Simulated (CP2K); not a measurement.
# NBrO (nitrosyl bromide) at PBE/TZV2P-MOLOPT-PBE-GTH (core potential)

Aim: the energy change on altering one bond length of NBrO (nitrosyl bromide) at PBE/TZV2P-MOLOPT-PBE-GTH (core potential), from 2 runs. 

The calculation is run with CP2K 2026.2.

### Step 1. The structure to begin with

The species is NBrO (3 atoms), meant as a singlet with charge 0. As SMILES, `O=NBr`. Geometry: relaxed at PBE0-D4/def2-TZVP.

Bond lengths: O1–N2 1.126 Å, N2–Br3 2.117 Å. Angles: O1–N2–Br3 114.9°.

### Step 2. The energy at PBE/TZV2P-MOLOPT-PBE-GTH (core potential)

qs.inp reads:

```
&global
   project qs
   run_type ENERGY
   print_level MEDIUM
&end global
&force_eval
   method Quickstep
   &dft
      basis_set_file_name BASIS_MOLOPT_UZH
      potential_file_name POTENTIAL_UZH
      &qs
         method GPW
         eps_default 1.0E-10
      &end qs
      &mgrid
         cutoff 400
         rel_cutoff 50
         ngrids 4
      &end mgrid
      &poisson
         periodic NONE
         poisson_solver MULTIPOLE
      &end poisson
      &scf
         scf_guess ATOMIC
         eps_scf 1.0E-06
         max_scf 30
         &ot
            minimizer DIIS
            preconditioner FULL_ALL
         &end ot
         &outer_scf
            eps_scf 1.0E-06
            max_scf 5
         &end outer_scf
      &end scf
      ! functional
      &xc
         &xc_functional PBE
         &end xc_functional
      &end xc
      ! extra output
      &print
         &moments
            periodic F
            reference COM
            max_moment 1
         &end moments
         &mo_cubes
            nlumo 1
            nhomo -1
            write_cube F
         &end mo_cubes
         &hirshfeld OFF
         &end hirshfeld
      &end print
   &end dft
   ! atoms, cell and kinds
   &subsys
      ! box in angstrom
      &cell
         abc 8.8 8.9 7.8
         periodic NONE
      &end cell
      &coord
         O      0.941780    -0.646800     0.448530
         N     -0.044940    -0.636480    -0.092930
         Br    -0.896840     1.283280    -0.355590
      &end coord
      &topology
         &center_coordinates
         &end center_coordinates
      &end topology
      &kind O
         basis_set TZV2P-MOLOPT-PBE-GTH-q6
         potential GTH-PBE-q6
      &end kind
      &kind N
         basis_set TZV2P-MOLOPT-PBE-GTH-q5
         potential GTH-PBE-q5
      &end kind
      &kind Br
         basis_set TZV2P-MOLOPT-PBE-GTH-q7
         potential GTH-PBE-q7
      &end kind
   &end subsys
&end force_eval
```

Launch:

```console
$ OMP_NUM_THREADS=1 cp2k.psmp -i qs.inp -o qs.out
```

The program printed:

```text
CP2K| version string:                                       CP2K version 2026.2
[...]
 GLOBAL| Method name                                                        CP2K
[...]
 GLOBAL| Run type                                                         ENERGY
[...]
 DFT| Spin restricted Kohn-Sham (RKS) calculation                            RKS
 DFT| Multiplicity                                                             1
[...]
 DFT| Charge                                                                   0
[...]
 FUNCTIONAL| PBE:
 QS| Method:                                                                 GPW
[...]
 QS| Density cutoff [a.u.]:                                                200.0
[...]
 QS| Relative density cutoff [a.u.]:                                        25.0
[...]
                             - Atoms:                                          3
[...]
                             - Spherical basis functions:                     87
[...]
 Number of electrons:                                                         18
[...]
     1 OT DIIS     0.15E+00    0.5     0.14301940       -37.9268262680 -3.79E+01
[...]
     2 OT DIIS     0.15E+00    0.5     0.00000058       -39.3151642454 -1.91E-10
  *** SCF run converged in     2 steps ***
[...]
  Overlap energy of the core charge distribution:               0.00000019200864
  Self energy of the core charge distribution:                -94.01016770199189
  Core Hamiltonian energy:                                     24.99948809693744
  Hartree energy:                                              38.15681766688478
  Exchange-correlation energy:                                 -8.46130249924345
  Total energy:                                               -39.31516424540447
[...]
                     Mulliken Population Analysis
 #  Atom  Element  Kind  Atomic population                           Net charge
       1     O        1          6.050838                             -0.050838
       2     N        2          4.867776                              0.132224
       3     Br       3          7.081386                             -0.081386
 # Total charge                             18.000000                  0.000000
[...]
  Dipole moment [Debye]
    X=  0.1028919E+01 Y= -0.1333509E+01 Z=  0.4287182E+00  Total=      1.7380219
[...]
 WARNING : did not converge in ot_eigensolver
 number of iterations          299  exceeded maximum
 current gradient / target gradient   5.0897882454252398E-004  /    1.0000000000000001E-005
[...]
 HOMO - LUMO gap [eV] :    2.136987
 ENERGY| Total FORCE_EVAL ( QS ) energy [hartree]            -39.315164245404475
[...]
```

Wall time 20 s (1 thread of Arm Neoverse V2, shared host); peak memory 0.53 GiB.

### Step 3. The distorted shape, same level

qs.inp reads:

```
&GLOBAL
  PROJECT qs
  RUN_TYPE ENERGY
  PRINT_LEVEL MEDIUM
&END

&FORCE_EVAL
  METHOD QUICKSTEP
  &DFT
    BASIS_SET_FILE_NAME BASIS_MOLOPT_UZH
    POTENTIAL_FILE_NAME POTENTIAL_UZH
    CHARGE 0
    MULTIPLICITY 1
    # Quickstep
    &QS
      METHOD GPW
      EPS_DEFAULT 1.0E-10
    &END
    # real-space grids
    &MGRID
      CUTOFF 400
      REL_CUTOFF 50
      NGRIDS 4
    &END
    # cluster boundary conditions
    &POISSON
      PERIODIC NONE
      POISSON_SOLVER MULTIPOLE
    &END
    # self-consistent field
    &SCF
      SCF_GUESS ATOMIC
      EPS_SCF 1.0E-06
      MAX_SCF 40
      &OT ON
        MINIMIZER DIIS
        PRECONDITIONER FULL_SINGLE_INVERSE
      &END
      &OUTER_SCF
        EPS_SCF 1.0E-06
        MAX_SCF 5
      &END
    &END
    &XC
      &XC_FUNCTIONAL PBE
      &END
    &END
    # extra output
    &PRINT
      &MOMENTS
        PERIODIC F
        REFERENCE COM
        MAX_MOMENT 1
      &END
      &MO_CUBES
        NLUMO 3
        NHOMO -1
        WRITE_CUBE F
      &END
      &HIRSHFELD OFF
      &END
    &END
  &END
  # structure
  &SUBSYS
    # vacuum box
    &CELL
      ABC [angstrom] 9.3 9.9 7.9
      PERIODIC NONE
    &END
    &COORD
      UNIT bohr
      O      2.5846559    -3.0362305     1.0957823
      N      0.7200253    -3.0167285     0.0725712
      Br    -1.6947820     2.4250477    -0.6719677
    &END
    &TOPOLOGY
      &CENTER_COORDINATES
      &END
    &END
    &KIND O
      BASIS_SET TZV2P-MOLOPT-PBE-GTH-q6
      POTENTIAL GTH-PBE-q6
    &END
    &KIND N
      BASIS_SET TZV2P-MOLOPT-PBE-GTH-q5
      POTENTIAL GTH-PBE-q5
    &END
    &KIND Br
      BASIS_SET TZV2P-MOLOPT-PBE-GTH-q7
      POTENTIAL GTH-PBE-q7
    &END
  &END
&END
```

Launch:

```console
$ OMP_NUM_THREADS=1 cp2k.psmp -i qs.inp > qs.out 2>&1
```

The program printed:

```text
CP2K| version string:                                       CP2K version 2026.2
[...]
 GLOBAL| Method name                                                        CP2K
[...]
 GLOBAL| Run type                                                         ENERGY
[...]
 DFT| Spin restricted Kohn-Sham (RKS) calculation                            RKS
 DFT| Multiplicity                                                             1
[...]
 DFT| Charge                                                                   0
[...]
 FUNCTIONAL| PBE:
 QS| Method:                                                                 GPW
[...]
 QS| Density cutoff [a.u.]:                                                200.0
[...]
 QS| Relative density cutoff [a.u.]:                                        25.0
[...]
                             - Atoms:                                          3
[...]
                             - Spherical basis functions:                     87
[...]
 Number of electrons:                                                         18
[...]
     1 OT DIIS     0.80E-01    0.6     0.17320997       -37.8247244991 -3.78E+01
[...]
     6 OT DIIS     0.80E-01    0.7     0.00000070       -39.2750038617 -8.87E-11
  *** SCF run converged in     6 steps ***
[...]
  Overlap energy of the core charge distribution:               0.00000019197715
  Self energy of the core charge distribution:                -94.01016770199189
  Core Hamiltonian energy:                                     24.73802219166354
  Hartree energy:                                              38.35015984760742
  Exchange-correlation energy:                                 -8.35301839095772
  Total energy:                                               -39.27500386170149
[...]
                     Mulliken Population Analysis
 #  Atom  Element  Kind  Atomic population                           Net charge
       1     O        1          5.971558                              0.028442
       2     N        2          4.725048                              0.274952
       3     Br       3          7.303395                             -0.303395
 # Total charge                             18.000000                 -0.000000
[...]
  Dipole moment [Debye]
    X=  0.2634498E+01 Y= -0.4129636E+01 Z=  0.1018169E+01  Total=      5.0031127
[...]
 HOMO - LUMO gap [eV] :    0.180709
 ENERGY| Total FORCE_EVAL ( QS ) energy [hartree]            -39.275003861701492
[...]
```

Wall time 59 s (1 thread of Arm Neoverse V2, shared host); peak memory 0.61 GiB.

### Step 4. Outcome

Level: PBE/TZV2P-MOLOPT-PBE-GTH (core potential).

```
                                                          quantity         value
                                         first shape: total energy  -39.31516 Eh
                                        first shape: dipole moment        1.74 D
                                          first shape: HOMO energy      -6.85 eV
                                          first shape: LUMO energy      -4.71 eV
                                        first shape: HOMO–LUMO gap       2.14 eV
                                     distorted shape: total energy  -39.27500 Eh
                                    distorted shape: dipole moment        5.00 D
                                      distorted shape: HOMO energy      -6.08 eV
                                      distorted shape: LUMO energy      -5.90 eV
                                    distorted shape: HOMO–LUMO gap       0.18 eV
energy change with the N2–Br3 bond stretched from 2.117 to 3.175 Å      1.093 eV
```

One bond (distorted shape) is far stretched, which a spin-restricted single reference describes badly; a broken-symmetry solution may lie lower. With the N2–Br3 bond stretched from 2.117 to 3.175 Å the energy rises by 1.09 eV (105 kJ/mol). The first shape isn't relaxed at this level, so the change isn't measured from a minimum. A restricted reference can't describe the breaking bond well at this length.
